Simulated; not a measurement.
# A bilayer of two BAs sheets of the honeycomb type, the upper one turned by 180 degrees about the normal: two sheets slid over each other

How does the energy of a bilayer of two BAs sheets of the honeycomb type, the upper one turned by 180 degrees about the normal (4 atoms in the cell) change over two coordinates at once? A grid of runs gives the map.

Computed with an electronic-structure code (DFT PBE+D3(BJ), scalar-relativistic, plane waves, PAW, unless a step's input says otherwise).

2 further runs of the same task are left out: 2 set aside as unsound or not needed.

### Step 1. The system as given

Symmetry: P3m1, No. 156, trigonal system. The conventional cell has a = 3.445 Å, b = 3.445 Å, c = 28.000 Å, α = 90.00°, β = 90.00°, γ = 120.00°. Around B (site symmetry 3m) lie 3 As at 2.03 Å. As (site symmetry 3m) is surrounded by 3 B at 2.03 Å.

Coordinates:

```xyz
2
Lattice="3.4450 0.0000 0.0000 -1.7225 2.9835 0.0000 0.0000 0.0000 28.0000" Properties=species:S:1:pos:R:3 pbc="T T T"
B     0.0000    1.9890   14.2030
As    1.7225    0.9945   13.7970
```

### Step 2. Probe: one point at the start

input.yaml reads:

```yaml
crystal:
  lattice:
    - [3.4450242379, 0.0, 0.0]
    - [-1.722512119, 2.9834785067, 0.0]
    - [0.0, 0.0, 28.0]
  atoms:
    - { symbol: B, position: [0.3333333333, 0.6666666667, 0.50725] }
    - { symbol: As, position: [0.6666666667, 0.3333333333, 0.49275] }
  periodic: [true, true, false]
basis:
  ecutwfc: 420
kpoints:
  mp_grid: { grid: [6, 6, 1] }
hamiltonian:
  xc: pbe
  dispersion: d3bj
scf:
  occupations: { method: gaussian, width: 0.1 }
output:
  forces: true
  stress: true
  eigenvalues: true
```

Run with:

```
dft run input.yaml --threads 4 --pin off --max-ram 12288MiB --backend cpu --events-out ev --progress --plain --runs-dir out
```

What it wrote, cut to the lines that bear on the results:

```text
Warning: RAYON_NUM_THREADS=4 ignored (pool sized by the plan → 4); use --threads N
[...]
Pseudopotentials: kind: paw
Pseudopotential: B, paw, valence charge 3, recommended cutoff 420 eV (normal), B.paw
Pseudopotential: As, paw, valence charge 15, recommended cutoff 420 eV (normal), As.paw
Functional definition: PBE
[...]
Crystal: 2 atoms, lattice volume = 287.788 Å³
Basis set: ecut = 420 eV, 5565 PW (Γ), exchange–correlation on 48×48×384 points (8 copies of the dense FFT grid, shifted against one another)
Bands: 13, of which v1, the nominal top of the filled ones, is band 9 counted from 1 (8 counted from 0)
Symmetry: 6 space group operations
Space group: P3m1 (ITA 156), of the structure as read, at distance tolerance 6.6e-5 Å
[...]
SCF converged after 7 iterations
Free energy (F): -5011.412344 eV
[...]
E sigma→0 (E₀):  -5011.412344 eV
Fermi energy:    -4.698244 eV
[...]
--- Forces (eV/Å), atoms counted from 1 ---
  atom   1  B      0.00000000     0.00000000    -0.85295341
  atom   2  As    -0.00000000     0.00000000     0.85301226
[...]
--- 2D stress c σ (N/m, compression-positive) ---
       -3.233098      -0.000000      -0.000000
       -0.000000      -3.233098       0.000000
        0.000000       0.000000       0.000000
  P = ½ c Tr σ = -3.2331 N/m
--- Band table (eV; the first three rows and the last of 7) ---
  k-point 0: bands = ["-40.2580", "-40.2557", "-40.2557", "-40.2366", "-40.2366", "-18.2199", "-8.6463", "-6.0337", "-6.0337", "-1.9508 (-1.9507°)", "-1.5810 (-1.5810°)", "-0.2324", "-0.1718"]
[...]
  ° read free of the cell's end (the report's vacuum.weakly_bound_levels)
```

Run time: 2.3 s. Hardware: 4 threads of Arm Neoverse N1, shared host; peak memory 0.45 GiB.

Read-out: largest force 0.85 eV/Å, gap on this mesh 0.99 eV. With stress or forces this large, a rough relaxation on a coarse mesh goes ahead of the careful one.

### Step 3. A loose first relaxation

input.yaml, as its differences from that of step 2:

```diff
@@ -22 +22,6 @@
   eigenvalues: true
+relax:
+  adjacent_minimum: "off"
+  f_tol: 0.05
+  max_steps: 80
+  cell: { stress_2d_tol: 0.02 }
```

Run with:

```
dft run input.yaml --threads 4 --pin off --max-ram 12288MiB --backend cpu --events-out ev --progress --plain --runs-dir out
```

What it wrote:

```text
Warning: RAYON_NUM_THREADS=4 ignored (pool sized by the plan → 4); use --threads N
Engine: dft, aarch64-unknown-linux-gnu
[... 4 set-up lines as earlier in the session ...]
  parameter kappa = 0.804
  parameter beta = 0.06672455060314922
  exchange = pbe_x(kappa = kappa, mu = beta*pi^2/3)
  correlation = pbe_c(beta = beta)
Crystal: 2 atoms, lattice volume = 287.788 Å³
Basis set: ecut = 420 eV, 5565 PW (Γ), exchange–correlation on 48×48×384 points (8 copies of the dense FFT grid, shifted against one another)
Bands: 13, of which v1, the nominal top of the filled ones, is band 9 counted from 1 (8 counted from 0)
[... 2 set-up lines as earlier in the session ...]
k-points: 7 of 36 (time reversal used)
Non-local potential: B, projectors of the file, l = 0: 2, l = 1: 2, l = 2: 1
Non-local potential: As, projectors of the file, l = 0: 2, l = 1: 2, l = 2: 3, l = 3: 1
PAW form: soft (Blöchl's): semilocal exchange-correlation on the pseudo side does not see the compensation charge
PAW one-centre angular grid: B, 110 points (default); XC on 64 Gauss nodes
PAW one-centre angular grid: As, 590 points (default); XC on 64 Gauss nodes
Initial density: superposition of atomic densities (neutral atoms: chi_scale 0, normalization atom), corrected by the library's trained network
Initial wavefunctions: pseudopotential atomic-orbital guess
Functional: x = pbe(κ = 0.804, μ = 0.2195149727645171), c = pbe(β = 0.06672455060314922)
SCF iter   1: F=—  HF=-5011.411697 eV  |F-HF|=—  |Δ(HF+E_count)|=         —  Δρ=6.00e-4  dr2=2.22e-3  ethr=1.77e-3  ⟨swp⟩=8.1  Hψ=670  notcnv=0
preconditioner: auto → none  [insulator: Δε(μ)=0.995 eV  Ē_g=10.393 eV  σ=0.100 eV  W_gap=1.00  n_scr=14 (ndim 8)  ℏωp=6.2 eV  f_vac=0.830  D(μ)=0.00/eV (n_scr^D=0)  ε∞_Penn≈1.4]
SCF iter   2: F=—  HF=-5011.412359 eV  |F-HF|=—  |Δ(HF+E_count)|=   6.61e-4  Δρ=3.65e-4  dr2=1.54e-3  ethr=1.23e-5  ⟨swp⟩=4.0  Hψ=266  notcnv=0
SCF iter   3: F=—  HF=-5011.412263 eV  |F-HF|=—  |Δ(HF+E_count)|=   9.56e-5  Δρ=2.42e-4  dr2=4.44e-4  ethr=8.54e-6  ⟨swp⟩=2.7  Hψ=120  notcnv=0
SCF iter   4: F=—  HF=-5011.412284 eV  |F-HF|=—  |Δ(HF+E_count)|=   2.11e-5  Δρ=1.16e-4  dr2=3.80e-5  ethr=2.47e-6  ⟨swp⟩=2.4  Hψ=125  notcnv=0
SCF iter   5: F=—  HF=-5011.412327 eV  |F-HF|=—  |Δ(HF+E_count)|=   4.30e-5  Δρ=4.05e-5  dr2=6.00e-6  ethr=2.11e-7  ⟨swp⟩=2.9  Hψ=135  notcnv=0
SCF iter   6: F=—  HF=-5011.412341 eV  |F-HF|=—  |Δ(HF+E_count)|=   1.44e-5  Δρ=9.26e-6  dr2=1.64e-7  ethr=3.33e-8  ⟨swp⟩=2.7  Hψ=136  notcnv=0
iter 7 did not close the SCF: its close was put off until two iterations running show no level that it waits for move by more than its bar (scf_convergence_deferred on its scf_iter line)
SCF iter   7: F=-5011.412344 eV  HF=-5011.412344 eV  |F-HF|=3.49e-8  |Δ(HF+E_count)|=   2.15e-6  Δρ=1.87e-6  dr2=7.60e-9  ethr=5.56e-10  ⟨swp⟩=14.9  Hψ=615  notcnv=0
iter 8 did not close the SCF: its close was put off until two iterations running show no level that it waits for move by more than its bar (scf_convergence_deferred on its scf_iter line)
SCF iter   8: F=-5011.412344 eV  HF=-5011.412344 eV  |F-HF|=9.95e-10  |Δ(HF+E_count)|=   3.68e-8  Δρ=3.84e-7  dr2=7.10e-10  ethr=4.22e-11  ⟨swp⟩=5.4  Hψ=408  notcnv=0
SCF iter   9: F=-5011.412344 eV  HF=-5011.412344 eV  |F-HF|=1.09e-11  |Δ(HF+E_count)|=   1.39e-9  Δρ=3.35e-8  dr2=4.23e-12  ethr=3.94e-12  ⟨swp⟩=2.7  Hψ=313  notcnv=0
SCF 1 converged in 9 iterations: F = -5011.412344 eV  dr2 = 4.23e-12
relax step   1: F+E_penalty+E_count = -5011.41234359 eV  Δ(F+E_penalty+E_count) = +0.000e0 eV  max|allowed force component| = 8.530e-1 eV/Å  Δτ_max = 0.0000 Å  P = -3.233 N/m  Ω = 287.788 Å³  fix = [c, alpha, beta]  reactions: c -0.000 N/m  (9 SCF iters, dr2 threshold 1.00e-7 eV, accepted)
Crystal: 2 atoms, lattice volume = 284.603 Å³
Basis set: ecut = 420 eV, 5541 PW (Γ), exchange–correlation on 48×48×384 points (8 copies of the dense FFT grid, shifted against one another)
Initial density: handed on by an earlier stage of this run
Initial wavefunctions: those handed on with the density
iter 1 solved again at ethr=6.49e-5 eV; its pass at ethr=3.10e-3 eV (dr2=1.17e-2 eV) is discarded
SCF iter   1: F=—  HF=-5011.517172 eV  |F-HF|=—  |Δ(HF+E_count)|=         —  Δρ=2.09e-3  dr2=1.30e-2  ethr=6.49e-5  ⟨swp⟩=2.0  Hψ=703  notcnv=0
preconditioner: auto → none  [insulator: Δε(μ)=0.821 eV  Ē_g=10.668 eV  σ=0.100 eV  W_gap=1.00  n_scr=14 (ndim 8)  ℏωp=6.2 eV  f_vac=0.829  D(μ)=0.00/eV (n_scr^D=0)  ε∞_Penn≈1.3]
SCF iter   2: F=—  HF=-5011.514705 eV  |F-HF|=—  |Δ(HF+E_count)|=   2.47e-3  Δρ=8.37e-4  dr2=2.04e-3  ethr=6.49e-5  ⟨swp⟩=2.3  Hψ=137  notcnv=0
SCF iter   3: F=—  HF=-5011.514698 eV  |F-HF|=—  |Δ(HF+E_count)|=   6.63e-6  Δρ=4.53e-4  dr2=1.19e-3  ethr=1.13e-5  ⟨swp⟩=3.0  Hψ=142  notcnv=0
SCF iter   4: F=—  HF=-5011.514585 eV  |F-HF|=—  |Δ(HF+E_count)|=   1.13e-4  Δρ=2.07e-4  dr2=1.42e-4  ethr=6.60e-6  ⟨swp⟩=2.4  Hψ=117  notcnv=0
SCF iter   5: F=—  HF=-5011.514601 eV  |F-HF|=—  |Δ(HF+E_count)|=   1.60e-5  Δρ=7.02e-5  dr2=7.26e-6  ethr=7.88e-7  ⟨swp⟩=2.6  Hψ=131  notcnv=0
SCF iter   6: F=—  HF=-5011.514606 eV  |F-HF|=—  |Δ(HF+E_count)|=   5.41e-6  Δρ=1.61e-5  dr2=6.37e-7  ethr=4.03e-8  ⟨swp⟩=2.9  Hψ=147  notcnv=0
SCF iter   7: F=-5011.514607 eV  HF=-5011.514607 eV  |F-HF|=5.77e-9  |Δ(HF+E_count)|=   3.05e-7  Δρ=2.08e-6  dr2=5.49e-9  ethr=1.11e-9  ⟨swp⟩=10.9  Hψ=547  notcnv=0
SCF 2 converged in 7 iterations: F = -5011.514607 eV  dr2 = 5.49e-9
relax step   2: F+E_penalty+E_count = -5011.51460674 eV  Δ(F+E_penalty+E_count) = -1.023e-1 eV  max|allowed force component| = 4.554e-1 eV/Å  Δτ_max = 0.0641 Å  P = -2.392 N/m  Ω = 284.603 Å³  energy of the carried Pulay correction = +1.820e-4 eV  fix = [c, alpha, beta]  reactions: c -0.000 N/m  (7 SCF iters, dr2 threshold 2.00e-7 eV, accepted)
Crystal: 2 atoms, lattice volume = 273.383 Å³
Basis set: ecut = 420 eV, 5385 PW (Γ), exchange–correlation on 48×48×384 points (8 copies of the dense FFT grid, shifted against one another)
iter 1 solved again at ethr=2.84e-4 eV; its pass at ethr=3.10e-3 eV (dr2=5.11e-2 eV) is discarded
SCF iter   1: F=—  HF=-5011.593873 eV  |F-HF|=—  |Δ(HF+E_count)|=         —  Δρ=3.70e-3  dr2=5.33e-2  ethr=2.84e-4  ⟨swp⟩=2.0  Hψ=729  notcnv=0
preconditioner: auto → none  [insulator: Δε(μ)=0.609 eV  Ē_g=11.111 eV  σ=0.100 eV  W_gap=1.00  n_scr=14 (ndim 8)  ℏωp=6.4 eV  f_vac=0.830  D(μ)=0.00/eV (n_scr^D=0)  ε∞_Penn≈1.3]
SCF iter   2: F=—  HF=-5011.578347 eV  |F-HF|=—  |Δ(HF+E_count)|=   1.55e-2  Δρ=1.27e-3  dr2=4.99e-3  ethr=2.84e-4  ⟨swp⟩=3.4  Hψ=197  notcnv=0
SCF iter   3: F=—  HF=-5011.577275 eV  |F-HF|=—  |Δ(HF+E_count)|=   1.07e-3  Δρ=5.14e-4  dr2=9.34e-4  ethr=2.77e-5  ⟨swp⟩=3.1  Hψ=157  notcnv=0
SCF iter   4: F=—  HF=-5011.577266 eV  |F-HF|=—  |Δ(HF+E_count)|=   9.23e-6  Δρ=2.51e-4  dr2=3.95e-4  ethr=5.19e-6  ⟨swp⟩=3.4  Hψ=167  notcnv=0
SCF iter   5: F=—  HF=-5011.577221 eV  |F-HF|=—  |Δ(HF+E_count)|=   4.51e-5  Δρ=9.73e-5  dr2=1.35e-5  ethr=2.20e-6  ⟨swp⟩=2.3  Hψ=124  notcnv=0
SCF iter   6: F=—  HF=-5011.577227 eV  |F-HF|=—  |Δ(HF+E_count)|=   5.52e-6  Δρ=2.84e-5  dr2=1.98e-6  ethr=7.50e-8  ⟨swp⟩=3.6  Hψ=188  notcnv=0
SCF iter   7: F=-5011.577228 eV  HF=-5011.577228 eV  |F-HF|=3.32e-8  |Δ(HF+E_count)|=   1.06e-6  Δρ=4.36e-6  dr2=2.50e-8  ethr=1.11e-9  ⟨swp⟩=9.3  Hψ=637  notcnv=0
SCF 3 converged in 7 iterations: F = -5011.577228 eV  dr2 = 2.50e-8
relax step   3: F+E_penalty+E_count = -5011.57722768 eV  Δ(F+E_penalty+E_count) = -6.262e-2 eV  max|allowed force component| = 1.672e-1 eV/Å  Δτ_max = 0.0674 Å  P = +0.826 N/m  Ω = 273.383 Å³  energy of the carried Pulay correction = +8.398e-4 eV  fix = [c, alpha, beta]  reactions: c +0.000 N/m  (7 SCF iters, dr2 threshold 2.00e-7 eV, accepted)
Crystal: 2 atoms, lattice volume = 276.131 Å³
Basis set: ecut = 420 eV, 5433 PW (Γ), exchange–correlation on 48×48×384 points (8 copies of the dense FFT grid, shifted against one another)
iter 1 solved again at ethr=5.72e-5 eV; its pass at ethr=3.10e-3 eV (dr2=1.03e-2 eV) is discarded
SCF iter   1: F=—  HF=-5011.593127 eV  |F-HF|=—  |Δ(HF+E_count)|=         —  Δρ=1.86e-3  dr2=9.80e-3  ethr=5.72e-5  ⟨swp⟩=2.7  Hψ=781  notcnv=0
preconditioner: auto → none  [insulator: Δε(μ)=0.751 eV  Ē_g=10.977 eV  σ=0.100 eV  W_gap=1.00  n_scr=14 (ndim 8)  ℏωp=6.3 eV  f_vac=0.831  D(μ)=0.00/eV (n_scr^D=0)  ε∞_Penn≈1.3]
SCF iter   2: F=—  HF=-5011.592064 eV  |F-HF|=—  |Δ(HF+E_count)|=   1.06e-3  Δρ=7.86e-4  dr2=3.93e-3  ethr=5.45e-5  ⟨swp⟩=2.4  Hψ=147  notcnv=0
SCF iter   3: F=—  HF=-5011.591572 eV  |F-HF|=—  |Δ(HF+E_count)|=   4.92e-4  Δρ=4.63e-4  dr2=8.34e-4  ethr=2.18e-5  ⟨swp⟩=2.6  Hψ=123  notcnv=0
SCF iter   4: F=—  HF=-5011.591558 eV  |F-HF|=—  |Δ(HF+E_count)|=   1.44e-5  Δρ=2.23e-4  dr2=1.43e-4  ethr=4.63e-6  ⟨swp⟩=2.6  Hψ=130  notcnv=0
SCF iter   5: F=—  HF=-5011.591579 eV  |F-HF|=—  |Δ(HF+E_count)|=   2.09e-5  Δρ=7.12e-5  dr2=1.41e-5  ethr=7.95e-7  ⟨swp⟩=2.4  Hψ=113  notcnv=0
SCF iter   6: F=—  HF=-5011.591580 eV  |F-HF|=—  |Δ(HF+E_count)|=   1.91e-6  Δρ=1.05e-5  dr2=3.29e-7  ethr=7.86e-8  ⟨swp⟩=3.0  Hψ=142  notcnv=0
SCF iter   7: F=-5011.591580 eV  HF=-5011.591581 eV  |F-HF|=1.10e-8  |Δ(HF+E_count)|=   3.07e-8  Δρ=3.02e-6  dr2=2.38e-8  ethr=1.11e-9  ⟨swp⟩=12.0  Hψ=570  notcnv=0
SCF 4 converged in 7 iterations: F = -5011.591580 eV  dr2 = 2.38e-8
relax step   4: F+E_penalty+E_count = -5011.59158049 eV  Δ(F+E_penalty+E_count) = -1.435e-2 eV  max|allowed force component| = 7.331e-3 eV/Å  Δτ_max = 0.0683 Å  P = +0.089 N/m  Ω = 276.131 Å³  energy of the carried Pulay correction = +6.763e-4 eV  fix = [c, alpha, beta]  reactions: c +0.000 N/m  (7 SCF iters, dr2 threshold 2.00e-7 eV, accepted)
Crystal: 2 atoms, lattice volume = 276.425 Å³
iter 1 solved again at ethr=2.40e-7 eV; its pass at ethr=3.10e-3 eV (dr2=4.31e-5 eV) is discarded
SCF iter   1: F=—  HF=-5011.591622 eV  |F-HF|=—  |Δ(HF+E_count)|=         —  Δρ=1.10e-4  dr2=4.30e-5  ethr=2.40e-7  ⟨swp⟩=4.6  Hψ=585  notcnv=0
preconditioner: auto → none  [insulator: Δε(μ)=0.739 eV  Ē_g=10.997 eV  σ=0.100 eV  W_gap=1.00  n_scr=14 (ndim 8)  ℏωp=6.3 eV  f_vac=0.830  D(μ)=0.00/eV (n_scr^D=0)  ε∞_Penn≈1.3]
SCF iter   2: F=—  HF=-5011.591617 eV  |F-HF|=—  |Δ(HF+E_count)|=   4.50e-6  Δρ=4.27e-5  dr2=1.01e-5  ethr=2.39e-7  ⟨swp⟩=2.3  Hψ=117  notcnv=0
SCF iter   3: F=—  HF=-5011.591618 eV  |F-HF|=—  |Δ(HF+E_count)|=   6.54e-7  Δρ=2.24e-5  dr2=2.29e-6  ethr=5.63e-8  ⟨swp⟩=3.1  Hψ=134  notcnv=0
SCF iter   4: F=—  HF=-5011.591618 eV  |F-HF|=—  |Δ(HF+E_count)|=   1.75e-7  Δρ=1.12e-5  dr2=2.47e-7  ethr=1.27e-8  ⟨swp⟩=2.3  Hψ=113  notcnv=0
SCF iter   5: F=—  HF=-5011.591618 eV  |F-HF|=—  |Δ(HF+E_count)|=   4.38e-8  Δρ=4.18e-6  dr2=2.69e-8  ethr=1.37e-9  ⟨swp⟩=3.0  Hψ=164  notcnv=0
SCF iter   6: F=-5011.591618 eV  HF=-5011.591618 eV  |F-HF|=1.04e-9  |Δ(HF+E_count)|=   2.29e-8  Δρ=8.43e-7  dr2=9.66e-10  ethr=1.02e-10  ⟨swp⟩=9.0  Hψ=454  notcnv=0
SCF 5 converged in 6 iterations: F = -5011.591618 eV  dr2 = 9.66e-10
relax step   5: F+E_penalty+E_count = -5011.59161772 eV  Δ(F+E_penalty+E_count) = -3.723e-5 eV  max|allowed force component| = 3.072e-4 eV/Å  Δτ_max = 0.0031 Å  P = +0.003 N/m  Ω = 276.425 Å³  energy of the carried Pulay correction = +6.589e-4 eV  fix = [c, alpha, beta]  reactions: c +0.000 N/m  (6 SCF iters, dr2 threshold 1.84e-8 eV, accepted)
Initial wavefunctions: pseudopotential atomic-orbital guess (no wavefunctions were taken with the density)
iter 1 solved again at ethr=1.96e-7 eV; its pass at ethr=3.10e-3 eV (dr2=3.53e-5 eV) is discarded
SCF iter   1: F=—  HF=-5011.591046 eV  |F-HF|=—  |Δ(HF+E_count)|=         —  Δρ=2.09e-5  dr2=1.38e-7  ethr=1.96e-7  ⟨swp⟩=5.6  Hψ=1022  notcnv=0
preconditioner: auto → none  [insulator: Δε(μ)=0.736 eV  Ē_g=11.000 eV  σ=0.100 eV  W_gap=1.00  n_scr=14 (ndim 8)  ℏωp=6.3 eV  f_vac=0.830  D(μ)=0.00/eV (n_scr^D=0)  ε∞_Penn≈1.3]
SCF iter   2: F=—  HF=-5011.591052 eV  |F-HF|=—  |Δ(HF+E_count)|=   5.29e-6  Δρ=1.11e-5  dr2=5.62e-8  ethr=7.66e-10  ⟨swp⟩=3.0  Hψ=175  notcnv=0
SCF iter   3: F=—  HF=-5011.591052 eV  |F-HF|=—  |Δ(HF+E_count)|=   2.48e-7  Δρ=3.86e-6  dr2=1.37e-8  ethr=3.12e-10  ⟨swp⟩=3.4  Hψ=164  notcnv=0
SCF iter   4: F=—  HF=-5011.591052 eV  |F-HF|=—  |Δ(HF+E_count)|=   2.44e-8  Δρ=9.46e-7  dr2=5.86e-10  ethr=7.61e-11  ⟨swp⟩=3.7  Hψ=188  notcnv=0
SCF iter   5: F=—  HF=-5011.591052 eV  |F-HF|=—  |Δ(HF+E_count)|=   2.01e-9  Δρ=1.61e-7  dr2=2.25e-10  ethr=3.26e-12  ⟨swp⟩=3.1  Hψ=139  notcnv=0
SCF iter   6: F=—  HF=-5011.591052 eV  |F-HF|=—  |Δ(HF+E_count)|=  9.09e-12  Δρ=8.04e-8  dr2=1.46e-11  ethr=1.25e-12  ⟨swp⟩=3.1  Hψ=129  notcnv=0
SCF iter   7: F=-5011.591052 eV  HF=-5011.591052 eV  |F-HF|=5.46e-12  |Δ(HF+E_count)|=  2.73e-11  Δρ=2.35e-8  dr2=5.21e-13  ethr=1.00e-12  ⟨swp⟩=12.0  Hψ=572  notcnv=0
SCF 6 converged in 7 iterations: F = -5011.591052 eV  dr2 = 5.21e-13
relax step   6: F+E_penalty+E_count = -5011.59105193 eV  Δ(F+E_penalty+E_count) = +5.658e-4 eV  max|allowed force component| = 3.216e-4 eV/Å  Δτ_max = 0.0000 Å  P = -0.004 N/m  Ω = 276.425 Å³  fix = [c, alpha, beta]  reactions: c -0.000 N/m  stress off target by 4.45e-3 N/m on what of the cell is left free  SCF on the basis re-selected at this cell (its energy is not comparable with the rows above)  (7 SCF iters)
basis re-selected at this cell: Δ(F+E_penalty+E_count) = +5.658e-4 eV, ΔP = -0.007 N/m vs the last step (what re-selecting the basis moved, of the pressure what is left beyond the Pulay correction that the steps carried, after the strain that the cell walked since its last selection, with what the two solves' SCF thresholds leave and, on support functions, any second-order correction that the steps lacked; it is no measure of the basis error at this ecutwfc). This SCF's stress stands 4.45e-3 N/m from its target on what of the cell is left free (relax.cell.stress_2d_tol is 2.00e-2 N/m) and its largest allowed force component is 3.22e-4 eV/Å (relax.f_tol is 5.00e-2 eV/Å): within both
SCF converged after 7 iterations
Free energy (F): -5011.591052 eV
Harris-Foulkes:  -5011.591052 eV  (|F-HF|=5.46e-12)
Internal energy: -5011.591052 eV  (E = F + TS)
E sigma→0 (E₀):  -5011.591052 eV
Fermi energy:    -4.522414 eV
--- Per-component energies (eV) ---
  E_band       = -491.550559
  E_kinetic    = 149.568056
  E_local      = -20849.719698  (includes V_loc(G=0)·N_el)
  E_nonlocal   = -657.560155
  E_hartree    = 10377.173949
  E_xc         = -109.793013
  E_vxc        = -115.352830  (∫ρ·V_xc dr)
  E_paw        = -1915.175071  (= ΣΔE_a)
  E_vpaw       = 227.166169  (= ΣTr[D̂ρ^β])
  E_aug_tail   = 0.000004  (compensation charges beyond the density's cutoff)
  E_ewald      = 7994.176957
  E_disp       = -0.262080  (pairwise vdW)
  E_smearing   = -0.000000  (= −TS)
  E_closure    = 0.000000  (closes the sum)
  Σ components = -5011.591052   (vs F -5011.591052, Δ=0.00e0)
--- Forces (eV/Å), atoms counted from 1 ---
  atom   1  B      0.00000000     0.00000000    -0.00032156
  atom   2  As    -0.00000000     0.00000000     0.00032174
  max |Σ_I F_I| component: 1.80e-7 eV/Å
--- 2D stress c σ (N/m, compression-positive) ---
       -0.004447       0.000000      -0.000000
        0.000000      -0.004447       0.000000
       -0.000000       0.000000      -0.000000
  P = ½ c Tr σ = -0.0044 N/m
--- Band table (eV; the first three rows and the last of 7) ---
  k-point 0: bands = ["-40.3910", "-40.3836", "-40.3836", "-40.3569", "-40.3569", "-18.7541", "-8.8441", "-6.4308", "-6.4308", "-1.2883 (-1.2883°)", "-1.0360 (-1.0360°)", "-0.2726", "-0.0566"]
  k-point 1: bands = ["-40.3896", "-40.3825", "-40.3797", "-40.3581", "-40.3572", "-18.3713", "-8.4449", "-8.4098", "-7.1314", "-1.2165 (-1.2165°)", "-0.7783 (-0.7783°)", "0.1910", "0.7930"]
  k-point 2: bands = ["-40.3887", "-40.3783", "-40.3719", "-40.3605", "-40.3578", "-17.3040", "-11.4541", "-8.1161", "-7.1768", "-2.0496", "-1.5905", "0.6162", "1.6427"]
  k-point 6: bands = ["-40.3833", "-40.3748", "-40.3712", "-40.3607", "-40.3598", "-15.8401", "-12.8102", "-10.9129", "-4.8902", "-4.1546", "1.5193", "1.7420", "3.5990"]
  ° read free of the cell's end (the report's vacuum.weakly_bound_levels)
--- Relaxed structure (5 steps of the walk, 5 accepted, 1 SCFs on fresh bases) ---
  F+E_penalty+E_count = -5011.59105193 eV   max|allowed force component| = 3.216e-4 eV/Å   (the final SCF, on the basis selected at the relaxed cell)
  cell:  # Å, volume = 276.4252 Å³
    - [3.3763268744964834, 2.829176302021342e-11, -5.6296976993726784e-83]
    - [-1.6881634372727434, 2.923984844779923, 2.2985632632153426e-82]
    - [-4.575629217729827e-82, 1.893031723345801e-81, 28.0]
  atoms:
    - { symbol: B, position: [0.3333333333333333, 0.6666666666666666, 0.5000050897772178] }
    - { symbol: As, position: [0.6666666666666667, 0.33333333333333337, 0.49999491022278236] }
```

Run time: 13 s. Hardware: 4 threads of Arm Neoverse N1, shared host; peak memory 0.49 GiB.

Relaxation path:

```
step  E - E(step 1) (eV/cell)  largest force component (eV/Å)  pressure (GPa)  volume (Å³)
   1                   0.0000                          0.8530             n/a       287.79
   2                  -0.1023                          0.4554             n/a       284.60
   3                  -0.1649                          0.1672             n/a       273.38
   4                  -0.1792                          0.0073             n/a       276.13
   5                  -0.1793                          0.0003             n/a       276.43
   6                  -0.1787                          0.0003             n/a       276.43
```

Step 1 is the start. Step 6 repeats the geometry before it on a plane-wave basis chosen anew for that cell, so its energy need not be comparable with the rows above.

|  | before | after | change |
| --- | --- | --- | --- |
| a (Å) | 3.445 | 3.376 | -2.0 % |
| b (Å) | 3.445 | 3.376 | -2.0 % |
| shortest distance (Å) | 2.030 | 1.949 | -4.0 % |
| space group (0.01 Å) | P3m1 | P-6m2 | changed |

(Part 1 of 4 ends here.)
